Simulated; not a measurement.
# TiI3: one candidate structure, part 2 of 4

Aim: relax TiI3 from this start, Cu3Au (L1_2) type (Pm-3m, No. 221), and see where it ends.

DFT PBE, scalar-relativistic, plane waves, PAW. Earlier steps stand in the parts before.

## Step 4: Changed: mp_grid.shift [0.5, 0.5, 0.5]

input.yaml

```yaml
crystal:
  lattice:
    - [5.088377048, 0.0, 0.0]
    - [0.0, 5.088377048, 0.0]
    - [0.0, 0.0, 5.088377048]
  atoms:
    - { symbol: Ti, position: [0.0, 0.0, 0.0], spin: 2.22 }
    - { symbol: I, position: [0.0, 0.5, 0.5], spin: -0.27 }
    - { symbol: I, position: [0.5, 0.0, 0.5], spin: -0.27 }
    - { symbol: I, position: [0.5, 0.5, 0.0], spin: -0.27 }
basis:
  ecutwfc: 420
kpoints:
  mp_grid: { grid: [10, 10, 10], shift: [0.5, 0.5, 0.5] }
hamiltonian:
  xc: pbe
scf:
  occupations: { method: gaussian, width: 0.1 }
output:
  forces: true
  eigenvalues: true
  stress: true
magnetization:
  spin_polarized: true
```

Run with:

```
> dft run input.yaml --threads 1 --pin off --max-ram 2560MiB --backend cpu --events-out ev --progress --plain --runs-dir out
```

The log of the run:

```text
Warning: where an SCF of this run starts from atoms to list the orders of its open shells, Ti (site 0, from 0) starts with 2.00 μB on its 3d shell, in the place of the 2.22 μB that the deck gives it: its open shells can hold no more by Hund's first rule. To start from spheres of the given moment, type scf.initial_density.shell_occupations: []
Warning: RAYON_NUM_THREADS=1 ignored (pool sized by the plan → 1); use --threads N
Engine: dft, aarch64-unknown-linux-gnu
Pseudopotentials: kind: paw
Pseudopotential: Ti, paw, valence charge 12, recommended cutoff 420 eV (normal), Ti.paw
Pseudopotential: I, paw, valence charge 17, recommended cutoff 420 eV (normal), I.paw
Functional definition: PBE
  parameter kappa = 0.804
  parameter beta = 0.06672455060314922
  exchange = pbe_x(kappa = kappa, mu = beta*pi^2/3)
  correlation = pbe_c(beta = beta)
Crystal: 4 atoms, lattice volume = 131.746 Å³
Basis set: ecut = 420 eV, 2553 PW (Γ), exchange–correlation on 72×72×72 points (8 copies of the dense FFT grid, shifted against one another)
Bands: 40, of which v1, the nominal top of the filled ones, is band 32 counted from 1 (31 counted from 0)
Symmetry: 48 space group operations
Space group: Pm-3m (ITA 221), of the structure as read, at distance tolerance 5.1e-5 Å
Magnetic group: BNS 221.92 (UNI 1594), of the structure as read, at distance tolerance 5.1e-5 Å
k-points: 35 of 1000
Non-local potential: Ti, projectors of the file, l = 0: 3, l = 1: 2, l = 2: 3, l = 3: 1
Non-local potential: I, projectors of the file, l = 0: 2, l = 1: 2, l = 2: 2, l = 3: 2
PAW form: soft (Blöchl's): semilocal exchange-correlation on the pseudo side does not see the compensation charge
PAW one-centre angular grid: Ti, 590 points (default); XC on 64 Gauss nodes
PAW one-centre angular grid: I, 590 points (default); XC on 64 Gauss nodes
Initial density: superposition of atomic densities (chi_scale 0.1, normalization cell, long waves kept (reshape's long-wave potential 0.01 eV rms))
Starting moments: Σ|m| = 3.03 μB on 4 of 4 sites
Initial wavefunctions: pseudopotential atomic-orbital guess
Functional: x = pbe(κ = 0.804, μ = 0.2195149727645171), c = pbe(β = 0.06672455060314922)
SCF iter   1: F=—  HF=-25036.496875 eV  |F-HF|=—  |Δ(HF+E_count)|=         —  Δρ=5.43e-2 (↑5.43e-2 ↓1.40e-2)  dr2=1.06e1  dr2_m=6.16e-1  M=2.026 μB ∫|m|=3.874 μB  β_m=0.30  ethr=3.10e-3  ⟨swp⟩=8.1  Hψ=12225  notcnv=0
Mixer restart at iter 1: flushing history
preconditioner: auto → Kerker (q_TF=auto, 2.413 Å⁻¹)  [metal: Δε(μ)=0.016 eV  Ē_g=7.085 eV  σ=0.100 eV  W_gap=0.09  n_scr=26 (ndim 8)  ℏωp=16.2 eV  f_vac=0.000  D(μ)=8.10/eV (n_scr^D=80)]
spin=Collinear: Kerker preconditioning applied to the charge; magnetization (m = ρ↑ − ρ↓) channel mixes plain (no charge-response kernel on spin).
SCF iter   2: F=—  HF=-25036.716205 eV  |F-HF|=—  |Δ(HF+E_count)|=   2.19e-1  Δρ=2.31e-2 (↑2.31e-2 ↓1.12e-2)  dr2=3.53e0  dr2_m=6.30e-2  M=1.817 μB ∫|m|=3.567 μB  β_m=0.43  ethr=3.10e-3  ⟨swp⟩=3.0  Hψ=5893  notcnv=0  defer=125
SCF iter   3: F=—  HF=-25036.320718 eV  |F-HF|=—  |Δ(HF+E_count)|=   3.95e-1  Δρ=9.87e-3 (↑9.87e-3 ↓6.74e-3)  dr2=2.13e-1  dr2_m=4.86e-2  M=1.509 μB ∫|m|=3.216 μB  β_m=0.71  ethr=3.10e-3  ⟨swp⟩=3.1  Hψ=4179  notcnv=0  defer=129
SCF iter   4: F=—  HF=-25036.437976 eV  |F-HF|=—  |Δ(HF+E_count)|=   1.17e-1  Δρ=1.19e-2 (↑1.19e-2 ↓1.64e-3)  dr2=3.08e-1  dr2_m=4.53e-2  M=1.256 μB ∫|m|=2.831 μB  β_m=0.86  ethr=3.38e-4  ⟨swp⟩=2.2  Hψ=5075  notcnv=0  defer=137
SCF iter   5: F=—  HF=-25036.510929 eV  |F-HF|=—  |Δ(HF+E_count)|=   7.30e-2  Δρ=3.34e-3 (↑3.34e-3 ↓7.10e-4)  dr2=1.12e-2  dr2_m=3.22e-3  M=1.313 μB ∫|m|=2.887 μB  β_m=0.93  ethr=3.38e-4  ⟨swp⟩=2.9  Hψ=4587  notcnv=0  defer=137
SCF iter   6: F=—  HF=-25036.517471 eV  |F-HF|=—  |Δ(HF+E_count)|=   6.54e-3  Δρ=2.54e-3 (↑2.54e-3 ↓4.68e-4)  dr2=1.64e-2  dr2_m=1.75e-3  M=1.347 μB ∫|m|=2.922 μB  β_m=0.93  ethr=1.77e-5  ⟨swp⟩=2.0  Hψ=5755  notcnv=0  defer=139
SCF iter   7: F=—  HF=-25036.518695 eV  |F-HF|=—  |Δ(HF+E_count)|=   1.22e-3  Δρ=2.85e-4 (↑2.85e-4 ↓1.49e-4)  dr2=2.03e-4  dr2_m=2.40e-5  M=1.330 μB ∫|m|=2.882 μB  β_m=0.96  ethr=1.77e-5  ⟨swp⟩=2.0  Hψ=4234  notcnv=0  defer=138
SCF iter   8: F=—  HF=-25036.518728 eV  |F-HF|=—  |Δ(HF+E_count)|=   3.22e-5  Δρ=2.03e-4 (↑2.03e-4 ↓4.06e-5)  dr2=9.70e-5  dr2_m=1.34e-5  M=1.328 μB ∫|m|=2.871 μB  β_m=0.98  ethr=3.22e-7  ⟨swp⟩=2.3  Hψ=4940  notcnv=0  defer=138
SCF iter   9: F=—  HF=-25036.518737 eV  |F-HF|=—  |Δ(HF+E_count)|=   1.00e-5  Δρ=4.04e-5 (↑4.04e-5 ↓1.98e-5)  dr2=3.93e-6  dr2_m=5.64e-7  M=1.330 μB ∫|m|=2.870 μB  β_m=0.99  ethr=1.54e-7  ⟨swp⟩=1.6  Hψ=2935  notcnv=0  defer=139
SCF iter  10: F=—  HF=-25036.518740 eV  |F-HF|=—  |Δ(HF+E_count)|=   2.29e-6  Δρ=1.22e-5 (↑1.22e-5 ↓5.96e-6)  dr2=4.18e-7  dr2_m=4.50e-8  M=1.331 μB ∫|m|=2.869 μB  β_m=1.00  ethr=6.23e-9  ⟨swp⟩=2.0  Hψ=3895  notcnv=0  defer=139
SCF iter  11: F=—  HF=-25036.518740 eV  |F-HF|=—  |Δ(HF+E_count)|=   2.35e-7  Δρ=8.30e-6 (↑8.30e-6 ↓1.14e-6)  dr2=2.14e-7  dr2_m=2.01e-8  M=1.332 μB ∫|m|=2.869 μB  β_m=1.00  ethr=6.64e-10  ⟨swp⟩=2.0  Hψ=3839  notcnv=0  defer=139
SCF iter  12: F=—  HF=-25036.518740 eV  |F-HF|=—  |Δ(HF+E_count)|=   8.75e-9  Δρ=6.16e-7 (↑6.16e-7 ↓3.67e-7)  dr2=2.49e-9  dr2_m=8.52e-11  M=1.332 μB ∫|m|=2.869 μB  β_m=1.00  ethr=3.40e-10  ⟨swp⟩=1.8  Hψ=3164  notcnv=0  defer=139
SCF iter  13: F=-25036.518740 eV  HF=-25036.518740 eV  |F-HF|=2.40e-10  |Δ(HF+E_count)|=   1.07e-9  Δρ=3.08e-7 (↑3.08e-7 ↓1.61e-7)  dr2=5.22e-10  dr2_m=2.29e-11  M=1.332 μB ∫|m|=2.869 μB  ethr=3.96e-12  ⟨swp⟩=9.7  Hψ=12161  notcnv=0
SCF 1 converged in 13 iterations: F = -25036.518740 eV  dr2 = 5.22e-10
SCF converged after 13 iterations
Magnetization: 1.3318 μB (32.1659 up, 30.8341 down)
Absolute magnetization: 2.8703 μB (∫|ρ↑−ρ↓|, with the PAW one-centre terms)
Spin contamination: 0.5257 ħ² per cell (⟨S²⟩ above its minimum at these occupations)
Per-site moments (μB) at R_I (Å): [(1.9348943180470326, 1.4841856902983495), (-0.24392610848302299, 1.4841856902983495), (-0.24392610848302257, 1.4841856902983495), (-0.24392610848302318, 1.4841856902983495)]
Free energy (F): -25036.518740 eV
Harris-Foulkes:  -25036.518740 eV  (|F-HF|=2.40e-10)
Internal energy: -25036.484098 eV  (E = F + TS)
E sigma→0 (E₀):  -25036.501419 eV
Entropy (-TS):   -0.034642 eV (-8.661 meV/atom)
Fermi energy:    8.087354 eV
--- Per-component energies (eV) ---
  E_band       = -1269.316165
  E_kinetic    = 834.747049
  E_local      = -6357.482280  (includes V_loc(G=0)·N_el)
  E_nonlocal   = -260.569788
  E_hartree    = 3217.371632
  E_xc         = -478.642664
  E_vxc        = -503.588006  (∫ρ·V_xc dr)
  E_paw        = -15494.993293  (= ΣΔE_a)
  E_vpaw       = -1417.166890  (= ΣTr[D̂ρ^β])
  E_aug_tail   = 0.000109  (compensation charges beyond the density's cutoff)
  E_ewald      = -6496.914863
  E_smearing   = -0.034642  (= −TS)
  E_closure    = 0.000000  (closes the sum)
  Σ components = -25036.518740   (vs F -25036.518740, Δ=0.00e0)
--- Forces (eV/Å), atoms counted from 1 ---
  atom   1  Ti    -0.00000000     0.00000000     0.00000000
  atom   2  I      0.00000000    -0.00000000    -0.00000000
  atom   3  I      0.00000000    -0.00000000    -0.00000000
  atom   4  I      0.00000000     0.00000000     0.00000000
  max |Σ_I F_I| component: 1.20e-28 eV/Å
--- Stress (GPa, compression-positive) ---
        0.010604       0.000000       0.000000
        0.000000       0.010604       0.000000
       -0.000000       0.000000       0.010604
  P = ⅓ Tr σ = 0.0106 GPa (0.106 kbar)
--- Band table (eV; the first three rows and the last of 70) ---
  k-point 0 ↑: bands = ["-50.2680", "-36.7463", "-36.7463", "-36.7448", "-36.7447", "-36.7447", "-36.7416", "-36.6954", "-36.6953", "-36.6953", "-36.6861", "-36.6861", "-36.6860", "-36.6747", "-36.6705", "-36.6705", "-26.5412", "-26.5412", "-26.5412", "-5.3659", "-3.5316", "-3.5316", "3.8873", "3.9973", "3.9973", "6.4209", "6.4209", "6.6186", "7.5041", "7.5041", "7.6807", "8.0154", "8.0629", "8.0629", "8.0962", "8.0962", "8.2958", "13.4465", "13.4465", "13.6214"]
  k-point 1 ↑: bands = ["-50.2680", "-36.7463", "-36.7461", "-36.7448", "-36.7447", "-36.7447", "-36.7418", "-36.6954", "-36.6949", "-36.6949", "-36.6865", "-36.6865", "-36.6861", "-36.6745", "-36.6706", "-36.6705", "-26.5412", "-26.5412", "-26.5412", "-5.3005", "-3.6346", "-3.5235", "3.8735", "4.0711", "4.1658", "6.0580", "6.2730", "6.5281", "7.3120", "7.5179", "7.7430", "7.9625", "7.9974", "8.0366", "8.1999", "8.2505", "8.6457", "13.2212", "13.7248", "13.8134"]
  k-point 2 ↑: bands = ["-50.2680", "-36.7463", "-36.7457", "-36.7449", "-36.7447", "-36.7446", "-36.7422", "-36.6954", "-36.6941", "-36.6940", "-36.6874", "-36.6874", "-36.6861", "-36.6741", "-36.6710", "-36.6705", "-26.5414", "-26.5412", "-26.5412", "-5.1757", "-3.8192", "-3.5105", "3.9548", "4.2105", "4.3690", "5.6902", "6.0249", "6.2963", "6.8912", "7.5539", "7.7717", "7.8014", "8.0268", "8.0437", "8.4200", "8.4976", "9.1818", "12.7007", "13.5124", "13.7895"]
  k-point 34 ↓: bands = ["-48.6001", "-36.7826", "-36.7821", "-36.7821", "-36.7820", "-36.7803", "-36.7803", "-36.7259", "-36.7257", "-36.7257", "-36.7239", "-36.7239", "-36.7238", "-36.7052", "-36.7051", "-36.7051", "-24.8752", "-24.8752", "-24.8752", "-4.3550", "-4.3039", "-4.3039", "2.9987", "3.5186", "3.5433", "3.5433", "7.8626", "7.8626", "7.9644", "8.2064", "8.2064", "8.5016", "9.3174", "9.3720", "9.3720", "9.8955", "9.8955", "14.9838", "15.2643", "15.2643"]
```

It took 45 s on 1 thread of Arm Neoverse V1, shared host; peak memory 0.56 GiB.

| run | ending | energy change | pressure (GPa) | gap (eV) | abs. moment (μB) | force (eV/Å) | cycles | time |
| --- | --- | --- | --- | --- | --- | --- | --- | --- |
| step 3 | converged | 0 | 0.0 | 0.00 | 2.76 | 0.00 | - | 6.7 min |
| variant | converged | +0.3 meV/atom | 0.0 | 0.00 | 2.87 | 0.00 | 13 | 45 s |

Changing the k-point mesh moves the energy by +0.3 meV/atom, and the absolute moment goes from 2.76 to 2.87 μB. Sampling errors of the energy have no fixed sign.

[end of part 2 of 4]
